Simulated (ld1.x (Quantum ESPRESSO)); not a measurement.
# A PAW potential for palladium, from input to tests

Task: generate the file, and judge it by its errors in other configurations, its logarithmic derivatives, its ghosts and its cutoff.

Method: ld1.x (Quantum ESPRESSO) 7.5, revPBE, scalar-relativistic.

### 1 Settings

Typed settings, in words:

```
element                 : palladium (Pd, Z = 46)
type                    : PAW
frozen core             : [Ar] 3d10
valence charge          : 18
reference configuration : 4s2 4p6 4d8 5s0 5p0 (charge +2)
partial waves           : 4s (bound): rcut 1.20, rcutus 1.50 bohr; 5s (bound, empty): rcut 1.20, rcutus 1.50 bohr; 4p (bound): rcut 1.35, rcutus 1.55 bohr; 5p (bound, empty): rcut 1.35, rcutus 1.55 bohr; 4d (bound): rcut 1.15, rcutus 1.45 bohr; 4d channel at -1.25 Ry: rcut 1.15, rcutus 1.45 bohr
local potential         : all-electron potential smoothed inside 1.15 bohr (lloc = -1)
core correction         : Bessel-smoothed model core inside 1.30 bohr
augmentation charge     : PSQ, inside the norm-conserving radii
```

The outer shells as boxes (Hund's rule for the drawing; the calculation is spin-unpolarised):

```
[Ar] core
3d [↑↓][↑↓][↑↓][↑↓][↑↓]
4s [↑↓]
4p [↑↓][↑↓][↑↓]
4d [↑↓][↑↓][↑↓][↑ ][↑ ]
5s [  ]
5p [  ][  ][  ]
```

### 2 Generating the potential

Pd.in reads:

```
 &input
   title='Pd', zed=46., rel=1, dft='REVPBE', iswitch=3,
   config='[Kr] 4d8 5s0 5p0',
   nld=3, rlderiv=1.70, eminld=-10.0, emaxld=5.0, deld=0.04
 /
 &inputp
   pseudotype=3, lpaw=.true., tm=.true., lloc=-1, rcloc=1.15,
   nlcc=.true., new_core_ps=.true., rcore=1.30,
   which_augfun='PSQ', rmatch_augfun_nc=.true.,
   file_pseudopw='Pd.UPF', file_wfcaegen='ae.wfc', file_wfcncgen='nc.wfc', file_beta='beta', file_chi='chi', file_wfcusgen='us.wfc'
 /
6
4S  1  0   2.00   0.00  1.20  1.50  0.0
5S  2  0   0.00   0.00  1.20  1.50  0.0
4P  2  1   6.00   0.00  1.35  1.55  0.0
5P  3  1   0.00   0.00  1.35  1.55  0.0
4D  3  2   8.00   0.00  1.15  1.45  0.0
4D  3  2   0.00  -1.25  1.15  1.45  0.0
 &test
   configts(1)='4s2 4p6 4d8 5s0 5p0'
 /
```

Started as:

```sh
$ ld1.x < Pd.in > Pd.out
```

What the program wrote to Pd.out (without the banner and most projector matrices):

```text
     Program LD1 v.7.5
     --------------------------- All-electron run ----------------------------

     Pd
     scalar relativistic calculation

     atomic number is 46.00
     dft =REVPBE   lsd =0 sic =0 latt =0  beta=0.20 tr2=1.0E-14
     Exchange-correlation= REVPBE
                           (   1   4   4   4   0   0   0)
     mesh =1235 r(mesh) =  99.12271 a.u. xmin = -7.00 dx = 0.01250
     1 Ry =  13.60569312 eV, c = 137.03599908

     n l     nl                  e(Ry)          e(Ha)          e(eV)
     1 0     1S 1( 2.00)     -1778.1325      -889.0663    -24192.7257
     2 0     2S 1( 2.00)      -261.2080      -130.6040     -3553.9159
     2 1     2P 1( 6.00)      -234.3514      -117.1757     -3188.5139
     3 0     3S 1( 2.00)       -48.6249       -24.3124      -661.5754
     3 1     3P 1( 6.00)       -39.7985       -19.8993      -541.4864
     4 0     4S 1( 2.00)        -8.1143        -4.0571      -110.4001
     4 1     4P 1( 6.00)        -5.5873        -2.7937       -76.0193
     3 2     3D 1(10.00)       -25.7913       -12.8957      -350.9090
     4 2     4D 1( 8.00)        -2.0022        -1.0011       -27.2415
     5 0     5S 1( 0.00)        -1.4767        -0.7384       -20.0920
     5 1     5P 1( 0.00)        -1.0298        -0.5149       -14.0109

     final scf error:  5.3E-15 reached in  18 iterations

     Etot =  -10090.044331 Ry,   -5045.022165 Ha, -137282.046760 eV

     Ekin =   10466.239159 Ry,    5233.119580 Ha,  142400.438151 eV
     Encl =  -24301.798940 Ry,  -12150.899470 Ha, -330642.818714 eV
     Eh   =    4032.214774 Ry,    2016.107387 Ha,   54861.076827 eV
     Exc  =    -286.699324 Ry,    -143.349662 Ha,   -3900.743025 eV

     normalization and overlap integrals

     s(1S/1S) =  1.000000  <r> =   0.0319  <r2> =    0.0014  r(max) =   0.0207
     s(2S/2S) =  1.000000  <r> =   0.1383  <r2> =    0.0226  r(max) =   0.1175
     s(2P/2P) =  1.000000  <r> =   0.1206  <r2> =    0.0178  r(max) =   0.0938
     s(3S/3S) =  1.000000  <r> =   0.3792  <r2> =    0.1645  r(max) =   0.3401
     s(3P/3P) =  1.000000  <r> =   0.3786  <r2> =    0.1665  r(max) =   0.3358
     s(4S/4S) =  1.000000  <r> =   0.9428  <r2> =    1.0066  r(max) =   0.8469
     s(4P/4P) =  1.000000  <r> =   1.0335  <r2> =    1.2225  r(max) =   0.9129
     s(3D/3D) =  1.000000  <r> =   0.3576  <r2> =    0.1526  r(max) =   0.2819
     s(4D/4D) =  1.000000  <r> =   1.3715  <r2> =    2.2522  r(max) =   1.0740
     s(5S/5S) =  1.000000  <r> =   2.6141  <r2> =    7.7015  r(max) =   2.2736
     s(5P/5P) =  1.000000  <r> =   3.1801  <r2> =   11.4035  r(max) =   2.7770

     ------------------------ End of All-electron run ------------------------

     --------------------- Generating PAW atomic setup --------------------

      Generating local potential from pseudized AE potential:
      Matching radius rcloc =   1.1500

      Local pseudo, rcloc= 1.158 Estimated cut-off energy=    18.21 Ry

      Computing core charge for nlcc:

       r > 1.31 : true rho core
      Core charge pseudized with two Bessel functions
      Integrated core pseudo-charge :   0.25
      Wfc-us  4S rcutus= 1.486  Estimated cut-off energy=    24.78 Ry
      Wfc-us  5S rcutus= 1.486  Estimated cut-off energy=    49.88 Ry
      Wfc-us  4P rcutus= 1.563  Estimated cut-off energy=    34.67 Ry
      Wfc-us  5P rcutus= 1.563  Estimated cut-off energy=    63.59 Ry
      Wfc-us  4D rcutus= 1.450  Estimated cut-off energy=    54.59 Ry
      Wfc-us  4D rcutus= 1.450  Estimated cut-off energy=    57.18 Ry

     Required augmentation: PSQ   radius:    1.550000

     Q pseudized with Bessel functions
     Expected ecutrho=     397.8652 due to l1=  2   l2=  2

     Estimated PAW energy = -510.026661 Ryd

     The PAW screened D coefficients
    20.48076    10.27924     0.00000     0.00000     0.00000     0.00000
    10.27924     4.96529     0.00000     0.00000     0.00000     0.00000
     0.00000     0.00000     2.85491     2.60194     0.00000     0.00000
     0.00000     0.00000     2.60194     1.33510     0.00000     0.00000
     0.00000     0.00000     0.00000     0.00000     0.34275     0.23287
     0.00000     0.00000     0.00000     0.00000     0.23287     0.16096

     The PAW descreened D coefficients (US)
     2.27275    -1.75225     0.00000     0.00000     0.00000     0.00000
    -1.75225    -1.07017     0.00000     0.00000     0.00000     0.00000
     0.00000     0.00000     3.38390    -0.19903     0.00000     0.00000
     0.00000     0.00000    -0.19903    -1.59899     0.00000     0.00000
     0.00000     0.00000     0.00000     0.00000     1.61808     1.68710
     0.00000     0.00000     0.00000     0.00000     1.68710     1.05533

     ------------------- End of pseudopotential generation -------------------

     [... the all-electron block is printed once more ...]


     Computing logarithmic derivative in   1.69491
     Computing logarithmic derivative in   1.69491
     Computing the partial wave expansion
     R is outside the sphere for l=    0 j= 0.00
     R is outside the sphere for l=    0 j= 0.00
     R is outside the sphere for l=    1 j= 0.00
     R is outside the sphere for l=    1 j= 0.00
     R is outside the sphere for l=    2 j= 0.00
     R is outside the sphere for l=    2 j= 0.00

     ---------------------- Testing the pseudopotential ----------------------

     Pd
     scalar relativistic calculation

     atomic number is 46.00   valence charge is 18.00
     dft = SLA  PW   REVX PBC   lsd =0 sic =0 latt =0  beta=0.20 tr2=1.0E-14
     mesh =1235 r(mesh) =  99.12271 xmin = -7.00 dx = 0.01250

     n l     nl             e AE (Ry)        e PS (Ry)    De AE-PS (Ry)
     1 0     4S   1( 2.00)       -8.11425       -8.11426        0.00000
     2 1     4P   1( 6.00)       -5.58732       -5.58732        0.00001
     3 2     4D   1( 8.00)       -2.00221       -2.00222        0.00001
     2 0     5S   1( 0.00)       -1.47673       -1.47665       -0.00008
     3 1     5P   1( 0.00)       -1.02978       -1.02977       -0.00001

     eps = 9.7E-15  iter = 14

     Etot =  -10090.044331 Ry,   -5045.022165 Ha, -137282.046760 eV
     Etotps =  -510.026704 Ry,    -255.013352 Ha,   -6939.266826 eV

     Ekin =     342.049873 Ry,     171.024937 Ha,    4653.825610 eV
     Encl =    -761.123929 Ry,    -380.561964 Ha,  -10355.618602 eV
     Ehrt =     195.746662 Ry,      97.873331 Ha,    2663.269008 eV
     Ecxc =    -286.699311 Ry,    -143.349655 Ha,   -3900.742841 eV
     (Ecc =      -0.201014 Ry,      -0.100507 Ha,      -2.734931 eV)

     ---------------------- End of pseudopotential test ----------------------
```

Wall time 0.82 s (1 thread, shared host). (Generation and the later configuration tests together.)

All-electron and pseudo partial waves u(r) = r·R(r), from the program's wave files:

```csv
r (bohr),4s AE,4s PS
0.078,0.4015,0.2609
0.155,0.0530,0.5088
0.232,-0.5383,0.7382
0.310,-0.6456,0.9435
0.388,-0.3564,1.1150
0.465,0.0794,1.2465
0.542,0.5011,1.3380
0.620,0.8358,1.3895
0.698,1.0570,1.4011
0.775,1.1725,1.3771
0.852,1.2052,1.3229
0.930,1.1771,1.2433
1.008,1.1086,1.1458
1.085,1.0177,1.0388
1.162,0.9160,0.9276
1.240,0.8106,0.8162
1.318,0.7085,0.7106
1.395,0.6143,0.6147
1.472,0.5285,0.5285
1.550,0.4508,0.4508
1.628,0.3823,0.3823
1.705,0.3234,0.3234
1.782,0.2726,0.2726
1.860,0.2283,0.2283
1.938,0.1908,0.1908
2.015,0.1593,0.1593
```

### 3 Transferability test

Pd.test.in reads:

```
 &input
   title='Pd', zed=46., rel=1, dft='REVPBE', iswitch=2,
   config='[Kr] 4d8 5s0 5p0'
 /
 &test
   file_pseudo='Pd.UPF', nconf=8,
   configts(1)='4s2 4p6 4d8 5s0 5p0',
   configts(2)='4s2 4p6 4d10 5s0 5p0',
   configts(3)='4s2 4p6 4d9 5s0 5p0',
   configts(4)='4s2 4p6 4d7 5s0 5p0',
   configts(5)='4s2 4p6 4d6 5s0 5p0',
   configts(6)='4s1 4p6 4d10 5s0 5p0',
   configts(7)='4s2 4p6 4d8 5s1 5p0',
   configts(8)='4s2 4p5 4d10 5s0 5p0'
 /
```

Started as:

```sh
$ ld1.x < Pd.test.in > Pd.test.out
```

Pd.test.out, the pseudopotential blocks:

```text
     ---------------------- Testing the pseudopotential ----------------------

     Pd
     scalar relativistic calculation

     atomic number is 46.00   valence charge is 18.00
     dft =SLA  PW   REVX PBC   lsd =0 sic =0 latt =0  beta=0.20 tr2=1.0E-14
     mesh =1235 r(mesh) =  99.12271 xmin = -7.00 dx = 0.01250

     n l     nl             e AE (Ry)        e PS (Ry)    De AE-PS (Ry)
     1 0     4S   1( 2.00)       -8.11425       -8.11426        0.00000
     2 1     4P   1( 6.00)       -5.58732       -5.58732        0.00001
     3 2     4D   1( 8.00)       -2.00221       -2.00222        0.00001
     2 0     5S   1( 0.00)       -1.47673       -1.47665       -0.00008
     3 1     5P   1( 0.00)       -1.02978       -1.02977       -0.00001

     eps = 6.4E-15  iter = 13

     Etot =  -10090.044331 Ry,   -5045.022165 Ha, -137282.046761 eV
     Etotps =  -510.026705 Ry,    -255.013352 Ha,   -6939.266827 eV

     Ekin =     342.049873 Ry,     171.024937 Ha,    4653.825607 eV
     Encl =    -761.123929 Ry,    -380.561964 Ha,  -10355.618601 eV
     Ehrt =     195.746662 Ry,      97.873331 Ha,    2663.269008 eV
     Ecxc =    -286.699311 Ry,    -143.349655 Ha,   -3900.742841 eV
     (Ecc =      -0.201014 Ry,      -0.100507 Ha,      -2.734931 eV)

     ---------------------- End of pseudopotential test ----------------------
```

7 tests gave no usable energy difference (4s2 4p6 4d10 5s0 5p0; 4s2 4p6 4d9 5s0 5p0; 4s2 4p6 4d7 5s0 5p0; 4s2 4p6 4d6 5s0 5p0; others); the test run stopped with "negative rho".

### 4 Does it scatter like the atom?

Taken from the files of the generation run. The phase is arctan(r·u′/u) with u = r·R, unwrapped, with energies in Ry. A pole is an energy at which the radial function vanishes at the test radius. The pseudo phase is shifted by a multiple of π to meet the all-electron one at the reference energy. Levels narrower than the energy grid can be missing from the poles. Left out: s, p, where the overlap operator is not positive , so their phases aren't trusted. The last column is the largest difference on the grid between −1 and +1 Ry.

```tsv
channel	radius (bohr)	reference (Ry)	poles AE	poles PS	window around the reference with phases within 0.05 rad (Ry)	largest difference near zero (rad)
d	1.70	-2.00	-0.15	-0.15	the whole range	0.000
```

Phases (rad) along the scan:

```csv
E (Ry),d AE,d PS
-10.00,1.359,1.358
-9.52,1.351,1.351
-9.04,1.343,1.343
-8.56,1.334,1.334
-8.08,1.323,1.323
-7.60,1.311,1.311
-7.12,1.297,1.297
-6.64,1.280,1.280
-6.16,1.260,1.259
-5.68,1.234,1.233
-5.20,1.200,1.199
-4.72,1.153,1.153
-4.24,1.085,1.085
-3.76,0.974,0.974
-3.28,0.767,0.767
-2.80,0.312,0.311
-2.32,-0.494,-0.494
-1.84,-1.064,-1.064
-1.36,-1.322,-1.322
-0.88,-1.456,-1.456
-0.40,-1.538,-1.538
0.08,-1.596,-1.596
0.56,-1.641,-1.641
1.04,-1.679,-1.680
1.52,-1.714,-1.715
2.00,-1.748,-1.750
2.48,-1.784,-1.786
2.96,-1.822,-1.825
3.44,-1.866,-1.872
3.92,-1.920,-1.929
4.40,-1.988,-2.005
4.88,-2.081,-2.111
```

### 5 Cutoff and ghost test in a Bessel basis

This step uses the generator's waves and projectors in a separate script. Basis: spherical Bessel functions vanishing at 20 bohr, q² up to the cutoff; potential fixed at the reference.

No cutoffs are read. The overlap operator is not positive in s, p (lowest eigenvalue -0.021), so the test is not defined there. The ghost test is not conclusive.

### 6 What came out

| quantity | value |
| --- | --- |
| cutoffs | not determined |
| bound ghosts | not determined |
| configuration tests | no usable energy difference |
| largest phase difference near zero energy, channels read | 0.000 rad |
| lowest eigenvalue of the overlap (Bessel basis) | -0.021 (s) |
| density cutoff estimated by the generator | 398 Ry |

What this shows: The overlap operator is not positive definite in s, p, so a plane-wave run would break down once the basis is large enough. The test run broke off, so later configurations gave nothing; no test gave an energy difference. No cutoffs are read. Ghosts could not be judged. Near zero energy the phases of the channels with partial waves that could be evaluated agree within 0.001 rad.
